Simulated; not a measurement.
# GaN (honeycomb monolayer type, one sheet): from bands to localised orbitals, part 2 of 4

Where do the localised orbitals of GaN (honeycomb monolayer type, one sheet) sit, how far are they spread, and how do the settings change that? The runs, in order: PBE, anion s p, 6×6×1; PBE, anion s p, 12×12×1; PBE, anion p, 6×6×1; PBE, all s p, disentangled, 6×6×1; PBE, cation s and anion p, disentangled, 6×6×1; r2SCAN, anion s p, 6×6×1; r2SCAN, anion p, 6×6×1; r2SCAN, all s p, disentangled, 6×6×1; PBE with spin-orbit coupling, anion s p, 6×6×1; PBE with spin-orbit coupling, cation s and anion p, disentangled, 6×6×1; PBE with spin-orbit coupling, anion p, 6×6×1 (level, trial orbitals, Wannier mesh).

Plane waves, PAW; one sheet in a cell with vacuum, so ε is a mean over the cell's height. The steps go on from the part before.

**5. PBE, all s p, disentangled, 6×6×1**

input.yaml

```yaml
crystal:
  lattice:
    - [3.1806424344, 0.0, 0.0]
    - [-1.5903212172, 2.7545171485, 0.0]
    - [0.0, 0.0, 24.6]
  atoms:
    - { symbol: Ga, position: [0.3333333333, 0.6666666667, 0.3333333333] }
    - { symbol: "N", position: [0.6666666667, 0.3333333333, 0.3333333333] }
  periodic: [true, true, false]
kpoints:
  mp_grid: { grid: [9, 9, 1] }
  band_path:
    path:
      - [0, 0, 0]
      - [0.5, 0, 0]
      - [0.3333333333333, 0.3333333333333, 0]
      - [0, 0, 0]
    npoints: 10
hamiltonian:
  xc: pbe
scf:
  occupations: { method: fixed }
  n_extra_bands: 8
output:
  forces: false
  stress: false
  eigenvalues: true
  wannier:
    kmesh: [6, 6, 1]
    projections:
      - { species: "N", l: s, shell: 2 }
      - { species: "N", l: p, shell: 2 }
      - { species: Ga, l: s, shell: 4 }
      - { species: Ga, l: p, shell: 4 }
    minimise: true
    write_hr: true
    conv_tol: 1.0e-08
    max_iter: 3000
    disentanglement: { window: [-31.28, 13.04], frozen_window: [-13.28, -1.46] }
```

The run is started by

```sh
$ dft run input.yaml --threads 4 --pin off --max-ram 5529MiB --backend cpu --events-out ev --progress --plain --runs-dir out
```

Output:

```text
Warning: RAYON_NUM_THREADS=4 ignored (pool sized by the plan → 4); use --threads N
scf.n_extra_bands = 8 over 9 filled bands (N_el = 18.0): the run solves 17 bands
Engine: dft, aarch64-unknown-linux-gnu
Pseudopotentials: kind: paw
Pseudopotential: Ga, paw, valence charge 13, recommended cutoff 420 eV (normal), Ga.paw
Pseudopotential: N, paw, valence charge 5, recommended cutoff 420 eV (normal), N.paw
Functional definition: PBE
  parameter kappa = 0.804
  parameter beta = 0.06672455060314922
  exchange = pbe_x(kappa = kappa, mu = beta*pi^2/3)
  correlation = pbe_c(beta = beta)
Crystal: 2 atoms, lattice volume = 215.524 Å³
Basis set: ecut = 420 eV, 4259 PW (Γ)
Bands: 17, of which v1, the nominal top of the filled ones, is band 9 counted from 1 (8 counted from 0)
Symmetry: 12 space group operations
Space group: P-6m2 (ITA 187), of the structure as read, at distance tolerance 6.0e-5 Å
k-points: 12 of 81 (time reversal used)
Non-local potential: Ga, projectors of the file, l = 0: 2, l = 1: 2, l = 2: 3, l = 3: 1
Non-local potential: N, projectors of the file, l = 0: 2, l = 1: 2, l = 2: 1
PAW form: soft (Blöchl's): semilocal exchange-correlation on the pseudo side does not see the compensation charge
PAW one-centre angular grid: Ga, 590 points (default); XC on 64 Gauss nodes
PAW one-centre angular grid: N, 110 points (default); XC on 64 Gauss nodes
Initial density: superposition of atomic densities (neutral atoms: chi_scale 0, normalization atom), corrected by the library's trained network
Initial wavefunctions: pseudopotential atomic-orbital guess
Functional: x = pbe(κ = 0.804, μ = 0.2195149727645171), c = pbe(β = 0.06672455060314922)
SCF iter   1: F=—  HF=-4167.194177 eV  |F-HF|=—  |Δ(HF+E_count)|=         —  Δρ=1.75e-3  dr2=5.30e-3  ethr=1.77e-3  ⟨swp⟩=5.7  Hψ=996  notcnv=0  defer=72
preconditioner: auto → none  [insulator: Δε(μ)=2.259 eV  Ē_g=17.330 eV  n_scr=14 (ndim 8)  ℏωp=10.7 eV  f_vac=0.824  ε∞_Penn≈1.4]
SCF iter   2: F=—  HF=-4167.195185 eV  |F-HF|=—  |Δ(HF+E_count)|=   1.01e-3  Δρ=9.92e-4  dr2=1.99e-3  ethr=2.94e-5  ⟨swp⟩=3.0  Hψ=463  notcnv=0  defer=72
SCF iter   3: F=—  HF=-4167.195094 eV  |F-HF|=—  |Δ(HF+E_count)|=   9.14e-5  Δρ=4.26e-4  dr2=2.25e-4  ethr=1.11e-5  ⟨swp⟩=2.7  Hψ=267  notcnv=0  defer=72
SCF iter   4: F=—  HF=-4167.195349 eV  |F-HF|=—  |Δ(HF+E_count)|=   2.55e-4  Δρ=5.59e-5  dr2=4.79e-6  ethr=1.25e-6  ⟨swp⟩=2.4  Hψ=308  notcnv=0  defer=72
SCF iter   5: F=—  HF=-4167.195345 eV  |F-HF|=—  |Δ(HF+E_count)|=   4.02e-6  Δρ=1.78e-5  dr2=4.69e-7  ethr=2.66e-8  ⟨swp⟩=2.8  Hψ=359  notcnv=0  defer=72
SCF iter   6: F=—  HF=-4167.195349 eV  |F-HF|=—  |Δ(HF+E_count)|=   4.31e-6  Δρ=8.01e-6  dr2=6.38e-8  ethr=5.56e-10  ⟨swp⟩=14.5  Hψ=1511  notcnv=0
SCF iter   7: F=-4167.195349 eV  HF=-4167.195349 eV  |F-HF|=8.33e-10  |Δ(HF+E_count)|=   1.28e-7  Δρ=1.53e-6  dr2=4.36e-9  ethr=3.55e-10  ⟨swp⟩=8.4  Hψ=954  notcnv=0
SCF 1 converged in 7 iterations: F = -4167.195349 eV  dr2 = 4.36e-9
NSCF: frozen V_eff on 31 k-points
NSCF: frozen V_eff on 10 k-points
the Wannier pass solved 10 of the 36 points of its mesh, and has the states at the others by symmetry: states obtained by the crystal's operations at points that were solved too leave a residual of 1.36e-13 eV (read by the count's bands and the next), within 8.33e-6 eV
NSCF: frozen V_eff on 10 k-points
the Wannier pass solved 10 of the 36 points of its mesh, and has the states at the others by symmetry: states obtained by the crystal's operations at points that were solved too leave a residual of 1.48e-13 eV (read by the count's bands and the next), within 8.33e-6 eV
NSCF: frozen V_eff on 10 k-points
the Wannier pass solved 10 of the 36 points of its mesh, and has the states at the others by symmetry: states obtained by the crystal's operations at points that were solved too leave a residual of 2.40e-13 eV (read by the count's bands and the next), within 8.33e-6 eV
NSCF: frozen V_eff on 10 k-points
the Wannier pass solved 10 of the 36 points of its mesh, and has the states at the others by symmetry: states obtained by the crystal's operations at points that were solved too leave a residual of 5.06e-13 eV (read by the count's bands and the next), within 8.33e-6 eV
SCF converged after 7 iterations
Free energy (F): -4167.195349 eV
Harris-Foulkes:  -4167.195349 eV  (|F-HF|=8.33e-10)
Internal energy: -4167.195349 eV  (E = F + TS)
E sigma→0 (E₀):  -4167.195349 eV
Fermi energy:    -5.283321 eV
--- Per-component energies (eV) ---
  E_band       = -268.809122
  E_kinetic    = 245.547487
  E_local      = -20827.125186  (includes V_loc(G=0)·N_el)
  E_nonlocal   = 472.884546
  E_hartree    = 10203.214483
  E_xc         = -128.102378
  E_vxc        = -132.958156  (∫ρ·V_xc dr)
  E_paw        = -2118.196949  (= ΣΔE_a)
  E_vpaw       = -433.582436  (= ΣTr[D̂ρ^β])
  E_aug_tail   = -0.000058  (compensation charges beyond the density's cutoff)
  E_ewald      = 7984.582705
  E_smearing   = -0.000000  (= −TS)
  E_closure    = -0.000000  (closes the sum)
  Σ components = -4167.195349   (vs F -4167.195349, Δ=0.00e0)
--- Band table (eV; the first three rows and the last of 12) ---
  k-point 0: bands = ["-20.6660", "-18.6512", "-18.6512", "-18.3644", "-18.3644", "-17.6927", "-7.9431", "-5.5089", "-5.5089", "-2.9583", "-0.5138 (-0.5162°)", "-0.1079 (-0.1336°)", "0.5383", "0.7381", "1.7503", "2.1275", "3.3365"]
  k-point 1: bands = ["-20.5696", "-18.6542", "-18.6143", "-18.3807", "-18.3667", "-17.6282", "-7.7431", "-6.5132", "-5.7639", "-2.2715", "-0.3398 (-0.3414°)", "0.2021 (0.1628°)", "0.7460", "1.0201", "1.9008", "2.3996", "3.4482"]
  k-point 2: bands = ["-20.3393", "-18.6419", "-18.5184", "-18.4208", "-18.3726", "-17.4160", "-8.3041", "-7.1823", "-6.3542", "-1.2417", "0.0450 (0.0448°)", "0.9883 (0.9329°?)", "1.3340", "1.7733", "2.3170", "3.0816", "3.8286"]
  k-point 11: bands = ["-19.9000", "-18.5928", "-18.4779", "-18.4209", "-18.3223", "-16.1292", "-10.8583", "-9.6165", "-5.2833", "-0.1241", "2.3253", "3.6607", "4.2024", "5.0767 (5.0767°)", "5.9434 (5.9421°)", "6.3723", "6.5727"]
  ° read free of the cell's end (the report's vacuum.weakly_bound_levels)
  °? not known for the slab's own: over its row's bound_up_to_ev there, or no deeper under its free states than its continued_xc_part_ev in size
Wannier search: line search 1 of at most 3000: gauge-dependent spread (as the search counts it) 4.5548255 Å², largest recent change 1.5e0 Å² and fall left 1.4e-2 Å² against conv_tol 1.0e-8 Å², 0 stops escaped
```

It took 9.5 s on 4 threads of Arm Neoverse V2, shared host; peak memory 0.53 GiB.

wannier.win, as written (k points left out):

```
! dft wannier90 interface
! projections by site (counted from 0) and shell: 1 2S, 1 2P, 0 4S, 0 4P
! states of the run's bands (counted from 1): 1-1, 6-40
num_bands = 36
num_wann  = 8
num_iter  = 2000
conv_tol = 1e-8
conv_window = 5
dis_win_min = -31.28
dis_win_max = 13.04
dis_froz_min = -13.28
dis_froz_max = -1.46
dis_num_iter = 10000
guiding_centres = true
write_hr = true

begin unit_cell_cart
Ang
  3.1806424343739157  0.0  0.0
  -1.5903212171869578  2.75451714852259  0.0
  0.0  0.0  24.6
end unit_cell_cart

begin atoms_frac
Ga  0.3333333333333333  0.6666666666666666  0.3333333333333333
N  0.6666666666666666  0.33333333333333326  0.3333333333333333
end atoms_frac

mp_grid = 6 6 1
```

The windows are typed on the program's own energy scale, on which the last band filled by count tops at -5.28 eV.

The head of wannier.spreads.toml:

```toml
omega_i_ang2 = 8.412221100803947
omega_d_ang2 = 0.025947090669708742
omega_od_ang2 = 1.9116318169126267
omega_total_ang2 = 10.349800008386282
least_projectability = 0.6366622782809871
b_vectors_match_mmn = true
n_iter = 36
converged = true
rejected_fitted_steps = 0
dis_converged = true
dis_n_iter = 230
dis_n_moved = 0
dis_level_miss = 0.01916362363521156
```

The functions (centres in Å, on-site energies from the top of the filled bands):

| n | x | y | z | spread (Å²) | on-site (eV) | nearest atoms | distance (Å) |
| --- | --- | --- | --- | --- | --- | --- | --- |
| 1 | 1.935 | 1.117 | 8.107 | 0.768 | -2.822 | N2 | 0.41 |
| 2 | 1.590 | 0.918 | 8.488 | 0.819 | -1.715 | N2 | 0.29 |
| 3 | 1.245 | 1.117 | 8.107 | 0.768 | -2.822 | N2 | 0.41 |
| 4 | 1.590 | 0.520 | 8.107 | 0.768 | -2.822 | N2 | 0.41 |
| 5 | -0.627 | 2.198 | 7.891 | 1.910 | 6.838 | Ga1 | 0.79 |
| 6 | 0.000 | 1.836 | 9.121 | 1.496 | 3.547 | Ga1 | 0.92 |
| 7 | 0.627 | 2.198 | 7.891 | 1.910 | 6.838 | Ga1 | 0.79 |
| 8 | 0.000 | 1.113 | 7.891 | 1.910 | 6.838 | Ga1 | 0.79 |

The largest hoppings ⟨m, 0|H|n, R⟩, one of each Hermitian pair (signs follow the phases of the functions):

| m | n | R | distance (Å) | t (eV) |
| --- | --- | --- | --- | --- |
| 1 | 8 | 1 0 0 | 1.26 | 3.378 |
| 3 | 7 | 0 0 0 | 1.26 | 3.378 |
| 1 | 5 | 1 0 0 | 1.26 | -3.378 |
| 5 | 4 | 0 1 0 | 1.26 | 3.378 |
| 7 | 4 | 0 1 0 | 1.26 | 3.378 |
| 3 | 8 | 0 0 0 | 1.26 | -3.378 |
| 1 | 3 | 0 0 0 | 0.69 | 3.175 |
| 1 | 4 | 0 0 0 | 0.69 | 3.175 |

Interpolated bands at the corners of the path, eV from the top of the filled bands:

| point | e1 | e2 | e3 | e4 | e5 | e6 | e7 | e8 |
| --- | --- | --- | --- | --- | --- | --- | --- | --- |
| Γ | -14.37 | -2.66 | -0.23 | -0.23 | 2.33 | 6.98 | 11.19 | 11.19 |
| M | -12.59 | -6.13 | -2.08 | -0.35 | 5.24 | 5.47 | 9.41 | 15.75 |
| K | -12.17 | -5.57 | -4.33 | 0.00 | 5.25 | 7.72 | 10.06 | 13.15 |
| Γ | -14.37 | -2.66 | -0.23 | -0.23 | 2.33 | 6.98 | 11.19 | 11.19 |

Along the path each interpolated band stays within 1.01, 0.01, 0.02, 0.01, 0.39, 0.74, 2.57, 5.07 eV of the nearest computed level, from the lowest band up; bands outside the frozen window needn't match, and between the mesh's points a coarse mesh lets the others stray too.

Misses of an eV or more mean that the model does not follow those bands.

**6. PBE, cation s and anion p, disentangled, 6×6×1**

input.yaml: that of step 5 with these lines changed.

```diff
@@ -22,3 +22,3 @@
   occupations: { method: fixed }
-  n_extra_bands: 8
+  n_extra_bands: 6
 output:
@@ -29,7 +29,3 @@
     kmesh: [6, 6, 1]
-    projections:
-      - { species: "N", l: s, shell: 2 }
-      - { species: "N", l: p, shell: 2 }
-      - { species: Ga, l: s, shell: 4 }
-      - { species: Ga, l: p, shell: 4 }
+    projections: [{ species: Ga, l: s, shell: 4 }, { species: "N", l: p, shell: 2 }]
     minimise: true
@@ -38,2 +34,2 @@
     max_iter: 3000
-    disentanglement: { window: [-31.28, 13.04], frozen_window: [-13.28, -1.46] }
+    disentanglement: { window: [-15.28, 9.04], frozen_window: [-12.28, -2.16] }
```

The run is started by

```sh
$ dft run input.yaml --threads 4 --pin off --max-ram 5529MiB --backend cpu --events-out ev --progress --plain --runs-dir out
```

Output:

```text
Warning: RAYON_NUM_THREADS=4 ignored (pool sized by the plan → 4); use --threads N
scf.n_extra_bands = 6 over 9 filled bands (N_el = 18.0): the run solves 15 bands
Engine: dft, aarch64-unknown-linux-gnu
Pseudopotentials: kind: paw
Pseudopotential: Ga, paw, valence charge 13, recommended cutoff 420 eV (normal), Ga.paw
Pseudopotential: N, paw, valence charge 5, recommended cutoff 420 eV (normal), N.paw
Functional definition: PBE
  parameter kappa = 0.804
  parameter beta = 0.06672455060314922
  exchange = pbe_x(kappa = kappa, mu = beta*pi^2/3)
  correlation = pbe_c(beta = beta)
Crystal: 2 atoms, lattice volume = 215.524 Å³
Basis set: ecut = 420 eV, 4259 PW (Γ)
Bands: 15, of which v1, the nominal top of the filled ones, is band 9 counted from 1 (8 counted from 0)
Symmetry: 12 space group operations
Space group: P-6m2 (ITA 187), of the structure as read, at distance tolerance 6.0e-5 Å
k-points: 12 of 81 (time reversal used)
Non-local potential: Ga, projectors of the file, l = 0: 2, l = 1: 2, l = 2: 3, l = 3: 1
Non-local potential: N, projectors of the file, l = 0: 2, l = 1: 2, l = 2: 1
PAW form: soft (Blöchl's): semilocal exchange-correlation on the pseudo side does not see the compensation charge
PAW one-centre angular grid: Ga, 590 points (default); XC on 64 Gauss nodes
PAW one-centre angular grid: N, 110 points (default); XC on 64 Gauss nodes
Initial density: superposition of atomic densities (neutral atoms: chi_scale 0, normalization atom), corrected by the library's trained network
Initial wavefunctions: pseudopotential atomic-orbital guess
Functional: x = pbe(κ = 0.804, μ = 0.2195149727645171), c = pbe(β = 0.06672455060314922)
SCF iter   1: F=—  HF=-4167.194237 eV  |F-HF|=—  |Δ(HF+E_count)|=         —  Δρ=1.77e-3  dr2=5.36e-3  ethr=1.77e-3  ⟨swp⟩=5.6  Hψ=937  notcnv=0  defer=48
preconditioner: auto → none  [insulator: Δε(μ)=2.259 eV  Ē_g=16.716 eV  n_scr=14 (ndim 8)  ℏωp=10.7 eV  f_vac=0.824  ε∞_Penn≈1.4]
SCF iter   2: F=—  HF=-4167.195193 eV  |F-HF|=—  |Δ(HF+E_count)|=   9.56e-4  Δρ=1.00e-3  dr2=2.03e-3  ethr=2.98e-5  ⟨swp⟩=3.1  Hψ=442  notcnv=0  defer=48
SCF iter   3: F=—  HF=-4167.195089 eV  |F-HF|=—  |Δ(HF+E_count)|=   1.04e-4  Δρ=4.23e-4  dr2=2.21e-4  ethr=1.13e-5  ⟨swp⟩=2.8  Hψ=270  notcnv=0  defer=48
SCF iter   4: F=—  HF=-4167.195346 eV  |F-HF|=—  |Δ(HF+E_count)|=   2.58e-4  Δρ=5.81e-5  dr2=5.22e-6  ethr=1.23e-6  ⟨swp⟩=2.7  Hψ=274  notcnv=0  defer=48
SCF iter   5: F=—  HF=-4167.195345 eV  |F-HF|=—  |Δ(HF+E_count)|=   1.45e-6  Δρ=1.87e-5  dr2=5.03e-7  ethr=2.90e-8  ⟨swp⟩=3.0  Hψ=371  notcnv=0  defer=48
SCF iter   6: F=—  HF=-4167.195349 eV  |F-HF|=—  |Δ(HF+E_count)|=   4.17e-6  Δρ=7.91e-6  dr2=6.47e-8  ethr=5.56e-10  ⟨swp⟩=14.1  Hψ=1265  notcnv=0
SCF iter   7: F=-4167.195349 eV  HF=-4167.195349 eV  |F-HF|=1.29e-9  |Δ(HF+E_count)|=   2.43e-7  Δρ=1.77e-6  dr2=4.58e-9  ethr=3.60e-10  ⟨swp⟩=8.5  Hψ=823  notcnv=0
SCF 1 converged in 7 iterations: F = -4167.195349 eV  dr2 = 4.58e-9
NSCF: frozen V_eff on 31 k-points
NSCF: frozen V_eff on 10 k-points
the Wannier pass solved 10 of the 36 points of its mesh, and has the states at the others by symmetry: states obtained by the crystal's operations at points that were solved too leave a residual of 7.71e-13 eV (read by the count's bands and the next), within 8.33e-6 eV
NSCF: frozen V_eff on 10 k-points
the Wannier pass solved 10 of the 36 points of its mesh, and has the states at the others by symmetry: states obtained by the crystal's operations at points that were solved too leave a residual of 1.36e-13 eV (read by the count's bands and the next), within 8.33e-6 eV
NSCF: frozen V_eff on 10 k-points
the Wannier pass solved 10 of the 36 points of its mesh, and has the states at the others by symmetry: states obtained by the crystal's operations at points that were solved too leave a residual of 1.41e-13 eV (read by the count's bands and the next), within 8.33e-6 eV
NSCF: frozen V_eff on 10 k-points
the Wannier pass solved 10 of the 36 points of its mesh, and has the states at the others by symmetry: states obtained by the crystal's operations at points that were solved too leave a residual of 2.54e-13 eV (read by the count's bands and the next), within 8.33e-6 eV
SCF converged after 7 iterations
Free energy (F): -4167.195349 eV
Harris-Foulkes:  -4167.195349 eV  (|F-HF|=1.29e-9)
Internal energy: -4167.195349 eV  (E = F + TS)
E sigma→0 (E₀):  -4167.195349 eV
Fermi energy:    -5.283320 eV
--- Per-component energies (eV) ---
  E_band       = -268.808709
  E_kinetic    = 245.547552
  E_local      = -20827.124594  (includes V_loc(G=0)·N_el)
  E_nonlocal   = 472.884643
  E_hartree    = 10203.213920
  E_xc         = -128.102399
  E_vxc        = -132.958184  (∫ρ·V_xc dr)
  E_paw        = -2118.197119  (= ΣΔE_a)
  E_vpaw       = -433.582322  (= ΣTr[D̂ρ^β])
  E_aug_tail   = -0.000058  (compensation charges beyond the density's cutoff)
  E_ewald      = 7984.582705
  E_smearing   = -0.000000  (= −TS)
  E_closure    = -0.000000  (closes the sum)
  Σ components = -4167.195349   (vs F -4167.195349, Δ=0.00e0)
--- Band table (eV; the first three rows and the last of 12) ---
  k-point 0: bands = ["-20.6660", "-18.6512", "-18.6512", "-18.3644", "-18.3644", "-17.6927", "-7.9431", "-5.5089", "-5.5089", "-2.9583", "-0.5141 (-0.5165°)", "-0.1086 (-0.1343°)", "0.5374", "0.7375", "1.7498"]
  k-point 1: bands = ["-20.5696", "-18.6542", "-18.6143", "-18.3806", "-18.3667", "-17.6282", "-7.7431", "-6.5132", "-5.7639", "-2.2715", "-0.3401 (-0.3417°)", "0.2014 (0.1621°)", "0.7451", "1.0196", "1.9004"]
  k-point 2: bands = ["-20.3393", "-18.6419", "-18.5183", "-18.4208", "-18.3725", "-17.4160", "-8.3041", "-7.1823", "-6.3542", "-1.2417", "0.0449 (0.0446°)", "0.9875 (0.9323°?)", "1.3328", "1.7729", "2.3167"]
  k-point 11: bands = ["-19.9000", "-18.5927", "-18.4778", "-18.4209", "-18.3223", "-16.1292", "-10.8583", "-9.6165", "-5.2833", "-0.1241", "2.3253", "3.6607", "4.2024", "5.0766", "5.9431"]
  ° read free of the cell's end (the report's vacuum.weakly_bound_levels)
  °? not known for the slab's own: over its row's bound_up_to_ev there, or no deeper under its free states than its continued_xc_part_ev in size
Wannier search: line search 1 of at most 3000: gauge-dependent spread (as the search counts it) 0.3403752 Å², largest recent change 1.1e-1 Å² and fall left 5.3e-5 Å² against conv_tol 1.0e-8 Å², 0 stops escaped
```

Wall time 6.6 s (4 threads of Arm Neoverse V2, shared host); peak memory 0.44 GiB.

The windows are typed on the program's own energy scale, on which the last band filled by count tops at -5.28 eV.

The head of wannier.spreads.toml:

```toml
omega_i_ang2 = 6.061554814156565
omega_d_ang2 = 0.038179411308791794
omega_od_ang2 = 0.3019083759595223
omega_total_ang2 = 6.4016426014248795
least_projectability = 0.2741172936195853
b_vectors_match_mmn = true
n_iter = 8
converged = true
rejected_fitted_steps = 0
dis_converged = true
dis_n_iter = 136
dis_n_moved = 0
dis_level_miss = 0.0072766772125059985
```

The functions (centres in Å, on-site energies from the top of the filled bands):

| n | x | y | z | spread (Å²) | on-site (eV) | nearest atoms | distance (Å) |
| --- | --- | --- | --- | --- | --- | --- | --- |
| 1 | 0.000 | 1.836 | 8.200 | 2.303 | 3.573 | Ga1 | 0.00 |
| 2 | 1.590 | 0.918 | 8.200 | 1.550 | -1.033 | N2 | 0.00 |
| 3 | 1.590 | 0.956 | 8.200 | 1.274 | -2.174 | N2 | 0.04 |
| 4 | 1.590 | 0.879 | 8.200 | 1.274 | -2.173 | N2 | 0.04 |

The largest hoppings ⟨m, 0|H|n, R⟩, one of each Hermitian pair (signs follow the phases of the functions):

| m | n | R | distance (Å) | t (eV) |
| --- | --- | --- | --- | --- |
| 1 | 4 | 0 1 0 | 1.80 | 2.562 |
| 3 | 1 | 1 0 0 | 1.82 | -2.220 |
| 1 | 3 | 0 0 0 | 1.82 | 2.220 |
| 4 | 1 | 1 0 0 | 1.86 | -1.282 |
| 1 | 4 | 0 0 0 | 1.86 | -1.282 |
| 3 | 3 | 1 0 0 | 3.18 | 0.469 |
| 4 | 4 | 0 1 0 | 3.18 | 0.394 |
| 4 | 4 | 1 1 0 | 3.18 | 0.394 |
| 4 | 3 | 1 1 0 | 3.25 | 0.355 |
| 4 | 3 | 0 1 0 | 3.25 | -0.355 |
| 2 | 2 | 0 1 0 | 3.18 | -0.306 |
| 2 | 2 | 1 0 0 | 3.18 | -0.306 |
| 2 | 2 | 1 1 0 | 3.18 | -0.306 |
| 3 | 3 | 1 1 0 | 3.18 | 0.245 |

Interpolated bands at the corners of the path, eV from the top of the filled bands:

| point | e1 | e2 | e3 | e4 |
| --- | --- | --- | --- | --- |
| Γ | -2.66 | -0.23 | -0.23 | 2.33 |
| M | -6.13 | -2.08 | -0.35 | 6.21 |
| K | -5.57 | -4.33 | 0.00 | 7.76 |
| Γ | -2.66 | -0.23 | -0.23 | 2.33 |

Along the path each interpolated band stays within 0.01, 0.03, 0.01, 0.91 eV of the nearest computed level, from the lowest band up; bands outside the frozen window needn't match, and between the mesh's points a coarse mesh lets the others stray too.

The least projectability is 0.27: some state is hardly reached by the trial orbitals.

(Continued in part 3 of 4.)
